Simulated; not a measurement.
# C3H7FOSSi: the cost of one run

All numbers below are computed with an electronic-structure code (RKS PBE-D4/STO-3G).

## 1. Starting point

Bond lengths: F1–C2 1.370 Å, C2–Si3 1.830 Å, C2–C4 1.520 Å, C4–O5 1.520 Å, O5–C6 1.448 Å, C4–S7 1.789 Å, C6–S7 1.824 Å, C2–H8 1.079 Å, Si3–H9 1.552 Å, Si3–H10 1.479 Å, Si3–H11 1.501 Å, C4–H12 1.103 Å, C6–H13 1.101 Å, C6–H14 1.095 Å. Angles (14 of 26 angles, heavy atoms first): F1–C2–Si3 104.5°, F1–C2–C4 111.5°, Si3–C2–C4 112.2°, C2–C4–O5 107.6°, C2–C4–S7 117.2°, O5–C4–S7 87.2°, C4–O5–C6 95.7°, O5–C6–S7 88.1°, C4–S7–C6 75.0°, F1–C2–H8 108.4°, Si3–C2–H8 107.9°, C4–C2–H8 112.0°, C2–Si3–H9 111.5°, C2–Si3–H10 113.4°.

Coordinates:

```xyz
14

F    -0.6738   -1.5381    1.3629
C    -0.0020   -1.0124    0.2904
Si    1.7632   -1.3178    0.6619
C    -0.3047    0.4668    0.1150
O    -1.7692    0.5938   -0.2708
C    -1.6005    1.7768   -1.0878
S     0.0870    1.1990   -1.4693
H    -0.2600   -1.5839   -0.5873
H     2.2369   -0.4920    1.8870
H     2.6691   -0.9484   -0.4473
H     2.0409   -2.7535    0.9983
H    -0.1321    1.0815    1.0141
H    -1.7358    2.7191   -0.5350
H    -2.3317    1.7801   -1.9032
```

## 2. Relaxing the start

input.yaml

```yaml
crystal:
  periodic: [false, false, false]
  atoms:
    - { symbol: F, position_ang: [-0.6738, -1.5381, 1.3629] }
    - { symbol: C, position_ang: [-0.002, -1.0124, 0.2904] }
    - { symbol: Si, position_ang: [1.7632, -1.3178, 0.6619] }
    - { symbol: C, position_ang: [-0.3047, 0.4668, 0.115] }
    - { symbol: O, position_ang: [-1.7692, 0.5938, -0.2708] }
    - { symbol: C, position_ang: [-1.6005, 1.7768, -1.0878] }
    - { symbol: S, position_ang: [0.087, 1.199, -1.4693] }
    - { symbol: H, position_ang: [-0.26, -1.5839, -0.5873] }
    - { symbol: H, position_ang: [2.2369, -0.492, 1.887] }
    - { symbol: H, position_ang: [2.6691, -0.9484, -0.4473] }
    - { symbol: H, position_ang: [2.0409, -2.7535, 0.9983] }
    - { symbol: H, position_ang: [-0.1321, 1.0815, 1.0141] }
    - { symbol: H, position_ang: [-1.7358, 2.7191, -0.535] }
    - { symbol: H, position_ang: [-2.3317, 1.7801, -1.9032] }
basis:
  gaussian: { orbitals: STO-3G }
hamiltonian:
  xc: pbe
  dispersion: d4
relax:
  f_tol: 0.02
  max_steps: 40
scf:
  lower_state_search: "off"
```

On the command line:

```sh
> dft run input.yaml --threads 1 --pin off --max-ram 2048MiB --backend cpu --events-out ev --progress --plain --runs-dir out
```

**Question.** How long does this run take on 1 thread of Arm Neoverse V1, shared host, and how much memory does it need?

About 45 s, with a peak of 0.16 GiB.
